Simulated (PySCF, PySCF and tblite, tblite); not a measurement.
# PhCHFCOOEt (C10H11FO2): conformers and averaged spectra, part 2 of 4

PySCF and tblite. Atoms count from 0. Earlier steps stand in the parts before.

## Step 6: GFN2-xTB relaxation, conformer 5

The job: settings as JSON, then the geometry in Å.

```
{"job": {"xc": "GFN2-xTB", "basis": "xTB", "kind": "relax"}, "charge": 0, "multiplicity": 1}
C     -3.588000    -0.097200     0.841200
C     -2.851100    -0.381000    -0.452600
O     -1.658000     0.424700    -0.461200
C     -0.875800     0.248500    -1.574100
O     -1.144700    -0.526700    -2.476700
C      0.362600     1.123700    -1.491000
F      0.975700     1.231700    -2.719100
C      1.343600     0.641900    -0.426400
C      1.224200     1.050600     0.905400
C      2.102400     0.580900     1.877300
C      3.114000    -0.312300     1.517600
C      3.238000    -0.737000     0.199200
C      2.350900    -0.262900    -0.762900
H     -3.861100     0.964900     0.897100
H     -2.971900    -0.302700     1.714600
H     -4.511500    -0.693000     0.918100
H     -2.565500    -1.441200    -0.472300
H     -3.479400    -0.147700    -1.304200
H      0.038700     2.145900    -1.244400
H      0.438700     1.747500     1.207000
H      2.006400     0.916100     2.909300
H      3.806800    -0.674400     2.275600
H      4.035700    -1.422300    -0.066100
H      2.457700    -0.609300    -1.803600
```

What it wrote:

```text
step      E/eV     max force
  0   -1085.09811    1.953
  1   -1085.16593    2.173
  2   -1085.20072    0.597
  3   -1085.21304    0.256
  4   -1085.22356    0.170
  5   -1085.22720    0.180
  6   -1085.23076    0.108
  7   -1085.23291    0.097
  8   -1085.23439    0.082
  9   -1085.23544    0.079
 10   -1085.23631    0.064
 11   -1085.23701    0.058
 12   -1085.23763    0.051
 13   -1085.23822    0.057
 14   -1085.23878    0.058
 15   -1085.23931    0.056
 16   -1085.23984    0.052
 17   -1085.24037    0.072
 18   -1085.24088    0.079
 19   -1085.24133    0.069
 20   -1085.24175    0.051
 21   -1085.24216    0.049
 22   -1085.24263    0.060
 23   -1085.24318    0.066
 24   -1085.24378    0.067
 25   -1085.24435    0.051
 26   -1085.24482    0.041
 27   -1085.24521    0.045
 28   -1085.24561    0.052
 29   -1085.24609    0.051
 30   -1085.24660    0.045
 31   -1085.24709    0.048
 32   -1085.24755    0.041
 33   -1085.24803    0.055
 34   -1085.24856    0.056
 35   -1085.24914    0.057
 36   -1085.24970    0.049
 37   -1085.25018    0.060
 38   -1085.25054    0.076
 39   -1085.25071    0.140
 40   -1085.25108    0.044
 41   -1085.25135    0.041
 42   -1085.25163    0.049
 43   -1085.25184    0.034
 44   -1085.25184    0.033
 45   -1085.25193    0.027
 46   -1085.25203    0.054
 47   -1085.25207    0.023
 48   -1085.25213    0.034
 49   -1085.25226    0.042
 50   -1085.25231    0.024
 51   -1085.25239    0.019
 52   -1085.25245    0.036
 53   -1085.25252    0.032
 54   -1085.25257    0.015
 55   -1085.25263    0.019
 56   -1085.25271    0.042
 57   -1085.25281    0.049
 58   -1085.25289    0.031
 59   -1085.25295    0.018
 60   -1085.25301    0.024
 61   -1085.25308    0.039
 62   -1085.25315    0.031
 63   -1085.25320    0.016
 64   -1085.25324    0.016
 65   -1085.25327    0.024
 66   -1085.25330    0.021
 67   -1085.25332    0.014
 68   -1085.25335    0.013
 69   -1085.25338    0.025
 70   -1085.25341    0.028
 71   -1085.25344    0.023
 72   -1085.25347    0.016
 73   -1085.25351    0.021
 74   -1085.25356    0.025
 75   -1085.25360    0.021
 76   -1085.25363    0.019
 77   -1085.25367    0.024
 78   -1085.25371    0.028
 79   -1085.25376    0.024
 80   -1085.25380    0.017
 81   -1085.25383    0.016
 82   -1085.25385    0.017
 83   -1085.25387    0.013
 84   -1085.25389    0.011
 85   -1085.25391    0.015
 86   -1085.25393    0.017
 87   -1085.25394    0.012
 88   -1085.25395    0.007
 89   -1085.25396    0.008
 90   -1085.25396    0.012
 91   -1085.25397    0.012
 92   -1085.25398    0.009
 93   -1085.25399    0.008
 94   -1085.25400    0.010
 95   -1085.25402    0.010
 96   -1085.25403    0.009
 97   -1085.25404    0.005
 98   -1085.25405    0.008
 99   -1085.25406    0.010
100   -1085.25406    0.009
101   -1085.25407    0.005
102   -1085.25408    0.005
```

Relaxing gained 0.156 eV and moved the atoms by 0.13 Å on average (rms).

## Step 7: GFN2-xTB relaxation, conformer 6

The job: settings as JSON, then the geometry in Å.

```
{"job": {"xc": "GFN2-xTB", "basis": "xTB", "kind": "relax"}, "charge": 0, "multiplicity": 1}
C      4.008700    -0.271500     0.022200
C      2.704400    -0.499500     0.774700
O      1.591500    -0.339600    -0.085200
C      1.104900     0.949800    -0.216600
O      1.595900     1.916800     0.354000
C     -0.110400     0.975100    -1.139900
F     -0.361300     2.257700    -1.569900
C     -1.320300     0.359100    -0.485600
C     -1.567300    -1.027100    -0.584600
C     -2.694600    -1.588000     0.036200
C     -3.573600    -0.782800     0.750100
C     -3.338500     0.585100     0.858400
C     -2.222900     1.155300     0.250900
H      4.062800    -0.930600    -0.850500
H      4.863900    -0.442900     0.666000
H      4.050800     0.759100    -0.340400
H      2.680900    -1.533000     1.151500
H      2.633800     0.142400     1.662300
H      0.155100     0.425300    -2.040700
H     -0.888600    -1.668500    -1.132900
H     -2.878600    -2.648700    -0.043100
H     -4.442400    -1.217600     1.233200
H     -4.014800     1.225100     1.430800
H     -2.051100     2.218700     0.328700
```

What it wrote:

```text
step      E/eV     max force
  0   -1085.08412    2.435
  1   -1085.16120    2.835
  2   -1085.21020    0.568
  3   -1085.22410    0.306
  4   -1085.23994    0.222
  5   -1085.24772    0.214
  6   -1085.25145    0.120
  7   -1085.25435    0.122
  8   -1085.25601    0.101
  9   -1085.25708    0.074
 10   -1085.25790    0.066
 11   -1085.25862    0.057
 12   -1085.25921    0.057
 13   -1085.25975    0.057
 14   -1085.26029    0.070
 15   -1085.26082    0.058
 16   -1085.26133    0.062
 17   -1085.26187    0.058
 18   -1085.26246    0.065
 19   -1085.26301    0.060
 20   -1085.26345    0.044
 21   -1085.26381    0.043
 22   -1085.26419    0.058
 23   -1085.26461    0.066
 24   -1085.26497    0.051
 25   -1085.26522    0.035
 26   -1085.26522    0.035
 27   -1085.26533    0.029
 28   -1085.26556    0.071
 29   -1085.26564    0.045
 30   -1085.26575    0.046
 31   -1085.26595    0.042
 32   -1085.26603    0.023
 33   -1085.26622    0.049
 34   -1085.26639    0.051
 35   -1085.26656    0.033
 36   -1085.26672    0.030
 37   -1085.26689    0.029
 38   -1085.26706    0.039
 39   -1085.26722    0.035
 40   -1085.26738    0.030
 41   -1085.26755    0.034
 42   -1085.26773    0.039
 43   -1085.26792    0.037
 44   -1085.26810    0.030
 45   -1085.26831    0.026
 46   -1085.26853    0.036
 47   -1085.26875    0.045
 48   -1085.26896    0.043
 49   -1085.26916    0.029
 50   -1085.26935    0.027
 51   -1085.26953    0.028
 52   -1085.26967    0.029
 53   -1085.26980    0.026
 54   -1085.26991    0.027
 55   -1085.27003    0.034
 56   -1085.27017    0.037
 57   -1085.27030    0.031
 58   -1085.27044    0.026
 59   -1085.27058    0.025
 60   -1085.27070    0.030
 61   -1085.27080    0.027
 62   -1085.27086    0.020
 63   -1085.27091    0.015
 64   -1085.27094    0.015
 65   -1085.27097    0.014
 66   -1085.27100    0.013
 67   -1085.27104    0.013
 68   -1085.27108    0.015
 69   -1085.27114    0.020
 70   -1085.27122    0.023
 71   -1085.27130    0.026
 72   -1085.27140    0.028
 73   -1085.27151    0.021
 74   -1085.27160    0.026
 75   -1085.27167    0.019
 76   -1085.27171    0.015
 77   -1085.27175    0.017
 78   -1085.27180    0.017
 79   -1085.27184    0.017
 80   -1085.27189    0.016
 81   -1085.27194    0.019
 82   -1085.27198    0.015
 83   -1085.27202    0.015
 84   -1085.27206    0.015
 85   -1085.27212    0.019
 86   -1085.27219    0.020
 87   -1085.27226    0.015
 88   -1085.27231    0.013
 89   -1085.27236    0.013
 90   -1085.27241    0.015
 91   -1085.27245    0.015
 92   -1085.27250    0.012
 93   -1085.27254    0.013
 94   -1085.27258    0.018
 95   -1085.27263    0.027
 96   -1085.27266    0.012
 97   -1085.27270    0.015
 98   -1085.27273    0.016
 99   -1085.27279    0.023
100   -1085.27287    0.026
101   -1085.27296    0.020
102   -1085.27304    0.024
103   -1085.27312    0.024
104   -1085.27322    0.032
105   -1085.27334    0.032
106   -1085.27345    0.021
107   -1085.27355    0.020
108   -1085.27363    0.022
109   -1085.27369    0.020
110   -1085.27376    0.016
111   -1085.27382    0.017
112   -1085.27388    0.019
113   -1085.27393    0.019
114   -1085.27398    0.014
115   -1085.27401    0.014
116   -1085.27405    0.015
117   -1085.27409    0.017
118   -1085.27413    0.016
119   -1085.27418    0.013
120   -1085.27421    0.014
121   -1085.27425    0.012
122   -1085.27427    0.012
123   -1085.27430    0.011
124   -1085.27433    0.009
125   -1085.27435    0.010
126   -1085.27436    0.007
127   -1085.27437    0.007
128   -1085.27438    0.006
129   -1085.27439    0.007
130   -1085.27440    0.006
131   -1085.27440    0.005
132   -1085.27441    0.006
133   -1085.27441    0.007
134   -1085.27442    0.007
135   -1085.27443    0.007
136   -1085.27444    0.008
137   -1085.27445    0.007
138   -1085.27446    0.010
139   -1085.27449    0.013
140   -1085.27452    0.013
141   -1085.27458    0.015
142   -1085.27465    0.017
143   -1085.27473    0.022
144   -1085.27481    0.022
145   -1085.27486    0.020
146   -1085.27490    0.015
147   -1085.27495    0.017
148   -1085.27501    0.014
149   -1085.27506    0.012
150   -1085.27509    0.012
151   -1085.27512    0.012
152   -1085.27515    0.014
153   -1085.27518    0.010
154   -1085.27520    0.012
155   -1085.27523    0.013
156   -1085.27526    0.012
157   -1085.27528    0.011
158   -1085.27530    0.010
159   -1085.27531    0.008
160   -1085.27532    0.005
161   -1085.27533    0.006
162   -1085.27533    0.005
163   -1085.27534    0.007
164   -1085.27535    0.006
165   -1085.27536    0.008
166   -1085.27536    0.006
167   -1085.27537    0.005
168   -1085.27538    0.005
169   -1085.27538    0.005
170   -1085.27539    0.006
171   -1085.27540    0.006
172   -1085.27541    0.005
173   -1085.27541    0.005
174   -1085.27542    0.005
175   -1085.27543    0.007
176   -1085.27544    0.009
177   -1085.27546    0.011
178   -1085.27547    0.009
179   -1085.27548    0.009
180   -1085.27549    0.007
181   -1085.27549    0.005
182   -1085.27550    0.004
```

Gain 0.191 eV; displacement 0.23 Å root mean square.

## Step 8: Shieldings, conformer 1: mPW1PW91/6-31G*

The job: settings as JSON, then the geometry in Å.

```
{"job": {"xc": "mPW1PW91", "basis": "6-31G*", "kind": "nmr", "pop": true}, "charge": 0, "multiplicity": 1}
C      2.809426     0.250852     1.230909
C      3.043470    -0.145120    -0.219265
O      1.834002    -0.048580    -0.976791
C      1.001294    -1.073120    -0.920998
O      1.179826    -2.095113    -0.313085
C     -0.292677    -0.778831    -1.685992
F     -0.051088     0.072290    -2.735451
C     -1.239868    -0.170350    -0.680278
C     -1.983223    -0.998465     0.150636
C     -2.815116    -0.446143     1.107797
C     -2.909625     0.929958     1.237513
C     -2.165292     1.754581     0.411489
C     -1.323724     1.207937    -0.541570
H      2.388034     1.251820     1.283612
H      3.752037     0.232284     1.770107
H      2.119934    -0.446938     1.700323
H      3.738829     0.537678    -0.710877
H      3.418346    -1.171858    -0.279212
H     -0.688610    -1.711571    -2.103945
H     -1.900739    -2.070219     0.049631
H     -3.392072    -1.091536     1.753005
H     -3.562431     1.358349     1.983391
H     -2.234948     2.827541     0.511381
H     -0.737520     1.844318    -1.186755
```

What it wrote:

```text
coarse grid: 20944 points
cycle   1  E = -637.7027363980  dE =  2.329e+00  |g| = 1.051e+00  |ddm| = 4.870e+00
cycle   2  E = -637.2921499294  dE =  4.106e-01  |g| = 1.823e+00  |ddm| = 2.118e+00
cycle   3  E = -637.9012998517  dE = -6.091e-01  |g| = 3.042e-01  |ddm| = 1.490e+00
cycle   4  E = -637.9189481126  dE = -1.765e-02  |g| = 1.043e-01  |ddm| = 3.278e-01
cycle   5  E = -637.9207980471  dE = -1.850e-03  |g| = 3.025e-02  |ddm| = 8.838e-02
cycle   6  E = -637.9210010299  dE = -2.030e-04  |g| = 7.201e-03  |ddm| = 3.302e-02
cycle   7  E = -637.9210115071  dE = -1.048e-05  |g| = 3.076e-03  |ddm| = 9.461e-03
cycle   8  E = -637.9210139971  dE = -2.490e-06  |g| = 6.883e-04  |ddm| = 3.539e-03
final grid: 205192 points
cycle   9  E = -637.8201500493  dE = -4.392e-05  |g| = 9.820e-03  |ddm| = 3.493e-02
cycle  10  E = -637.8201360669  dE =  1.398e-05  |g| = 1.326e-02  |ddm| = 1.980e-02
cycle  11  E = -637.8201720585  dE = -3.599e-05  |g| = 1.849e-03  |ddm| = 1.089e-02
cycle  12  E = -637.8201727107  dE = -6.523e-07  |g| = 4.786e-04  |ddm| = 1.634e-03
cycle  13  E = -637.8201727512  dE = -4.043e-08  |g| = 1.900e-04  |ddm| = 5.287e-04
cycle  14  E = -637.8201727581  dE = -6.956e-09  |g| = 4.175e-05  |ddm| = 1.757e-04
cycle  15  E = -637.8201727585  dE = -3.504e-10  |g| = 1.271e-05  |ddm| = 4.853e-05
converged SCF energy = -637.8201727585

GIAO shielding tensors (ppm)
atom      isotropic    diamagn.    paramagn.     s11        s22        s33       span
  0 C      181.049     251.513     -70.464    163.368    185.136    194.643     31.275
  1 C      136.565     238.936    -102.371     98.450    134.292    176.952     78.502
  2 O      154.734     400.398    -245.664      2.919    195.819    265.464    262.545
  3 C       33.810     253.474    -219.664    -53.997     65.254     90.172    144.169
  4 O      -33.707     402.545    -436.252   -273.880   -160.550    333.308    607.188
  5 C      104.621     247.167    -142.546     84.834     92.298    136.730     51.895
  6 F      404.453     472.343     -67.890    378.497    408.798    426.065     47.568
  7 C       64.737     256.967    -192.230    -20.342     41.793    172.761    193.103
  8 C       75.514     262.663    -187.149    -17.535     60.307    183.770    201.305
  9 C       73.730     257.191    -183.461    -22.151     56.728    186.614    208.765
 10 C       73.695     256.683    -182.988    -22.273     56.383    186.976    209.250
 11 C       73.496     258.417    -184.921    -23.190     56.792    186.886    210.076
 12 C       76.779     262.227    -185.449    -18.023     55.237    193.123    211.145
 13 H       31.590      32.744      -1.155     27.648     30.912     36.209      8.561
 14 H       31.847      30.261       1.586     27.724     28.750     39.069     11.345
 15 H       31.206      32.916      -1.710     27.322     31.668     34.629      7.307
 16 H       28.515      28.979      -0.463     23.386     28.405     33.755     10.369
 17 H       27.507      28.388      -0.881     23.262     27.190     32.070      8.808
 18 H       26.375      29.811      -3.436     22.381     27.028     29.717      7.336
 19 H       24.924      32.846      -7.922     21.119     24.221     29.433      8.314
 20 H       24.995      28.242      -3.246     21.353     25.694     27.939      6.586
 21 H       25.010      27.024      -2.014     21.468     25.928     27.635      6.167
 22 H       24.912      29.616      -4.704     21.306     25.409     28.022      6.716
 23 H       24.633      34.257      -9.624     20.960     23.069     29.870      8.909
```

Wall time 1.7 min (1 thread of Arm Neoverse N1, shared host); peak memory 1 GiB.

Key values: HOMO -7.07 eV, LUMO -0.40 eV; dipole 1.67 D.

The fields below are evaluated on a grid from the run's orbitals.

Frontier orbitals at mPW1PW91/6-31G*, with the share of their density that lies nearest to each atom:

| orbital | energy (eV) | lies on |
| --- | --- | --- |
| HOMO | -7.07 | C7, C10 about 24 % each; C8, C9, C12 about 7 % each; O4 8 % |
| LUMO | -0.40 | C3, C7, C10 about 16 % each; C8 8 %; O4 8 % |

ELF in a plane through or near 6 of the atoms.

Values, 10 rows by 14 columns:
```
0.00 0.00 0.00 0.00 0.00 0.00 0.00 0.00 0.00 0.00 0.00 0.00 0.00 0.00
0.00 0.00 0.00 0.00 0.00 0.00 0.00 0.00 0.00 0.00 0.00 0.00 0.00 0.00
0.00 0.00 0.02 0.12 0.27 0.73 0.01 0.00 0.00 0.01 0.05 0.42 0.01 0.00
0.00 0.00 0.20 0.70 0.84 0.98 0.08 0.00 0.13 0.47 0.66 1.00 0.67 0.00
0.00 0.00 0.02 0.46 0.91 0.12 0.00 0.06 0.05 0.36 0.58 0.59 0.10 0.00
0.00 0.00 0.24 0.95 0.50 0.48 0.22 0.36 0.67 0.25 0.42 0.30 0.01 0.00
0.00 0.00 0.13 0.41 0.02 0.40 0.80 0.44 0.56 0.71 0.31 0.01 0.00 0.00
0.00 0.00 0.00 0.00 0.01 0.15 0.18 0.99 0.16 0.02 0.01 0.00 0.00 0.00
0.00 0.00 0.00 0.00 0.00 0.00 0.26 0.97 0.33 0.00 0.00 0.00 0.00 0.00
0.00 0.00 0.00 0.00 0.00 0.00 0.00 0.00 0.00 0.00 0.00 0.00 0.00 0.00
```
The map spans 12.9 Å across and 10.8 Å up, centred on the molecule. Atoms in the plane (x, y in Å): C1 (-3.1, 0.2), C3 (-1.2, -1.3), C10 (3.1, 1.1), H13 (-2.1, 2.1), H18 (0.3, -2.8), H21 (3.9, 1.8).

On the surface of density 0.002 e/bohr³ the electrostatic potential runs from -1.46 V near O4 to 0.92 V near H18.

## Step 9: Single-point energy, conformer 1: PBE0/def2-SVP

The job, as its differences from that of step 8:

```diff
@@ -1,2 +1,2 @@
-{"job": {"xc": "mPW1PW91", "basis": "6-31G*", "kind": "nmr", "pop": true}, "charge": 0, "multiplicity": 1}
+{"job": {"xc": "PBE0", "basis": "def2-SVP", "kind": "sp"}, "charge": 0, "multiplicity": 1}
 C      2.809426     0.250852     1.230909
```

What it wrote:

```text
coarse grid: 20944 points
cycle   1  E = -636.5000742013  dE =  2.213e+00  |g| = 1.012e+00  |ddm| = 5.717e+00
cycle   2  E = -636.0903546132  dE =  4.097e-01  |g| = 1.795e+00  |ddm| = 2.427e+00
cycle   3  E = -636.6838418567  dE = -5.935e-01  |g| = 2.948e-01  |ddm| = 1.685e+00
cycle   4  E = -636.7000692571  dE = -1.623e-02  |g| = 1.034e-01  |ddm| = 3.489e-01
cycle   5  E = -636.7018985579  dE = -1.829e-03  |g| = 2.786e-02  |ddm| = 9.227e-02
cycle   6  E = -636.7020717272  dE = -1.732e-04  |g| = 7.232e-03  |ddm| = 3.621e-02
cycle   7  E = -636.7020822911  dE = -1.056e-05  |g| = 3.057e-03  |ddm| = 1.071e-02
cycle   8  E = -636.7020847760  dE = -2.485e-06  |g| = 6.505e-04  |ddm| = 3.817e-03
final grid: 205192 points
cycle   9  E = -636.8057969605  dE = -4.282e-05  |g| = 1.328e-02  |ddm| = 5.026e-02
cycle  10  E = -636.8057623506  dE =  3.461e-05  |g| = 1.909e-02  |ddm| = 2.925e-02
cycle  11  E = -636.8058341755  dE = -7.182e-05  |g| = 2.430e-03  |ddm| = 1.696e-02
cycle  12  E = -636.8058353503  dE = -1.175e-06  |g| = 5.619e-04  |ddm| = 2.358e-03
cycle  13  E = -636.8058354076  dE = -5.732e-08  |g| = 1.956e-04  |ddm| = 6.612e-04
cycle  14  E = -636.8058354152  dE = -7.608e-09  |g| = 4.117e-05  |ddm| = 2.203e-04
cycle  15  E = -636.8058354155  dE = -3.349e-10  |g| = 1.631e-05  |ddm| = 6.445e-05
converged SCF energy = -636.8058354155
```

It took 46 s on 1 thread of Arm Neoverse N1, shared host; peak memory 0.91 GiB.

This run: HOMO -7.29 eV, LUMO -0.65 eV; dipole 1.68 D.

(Part 2 of 4 ends here.)
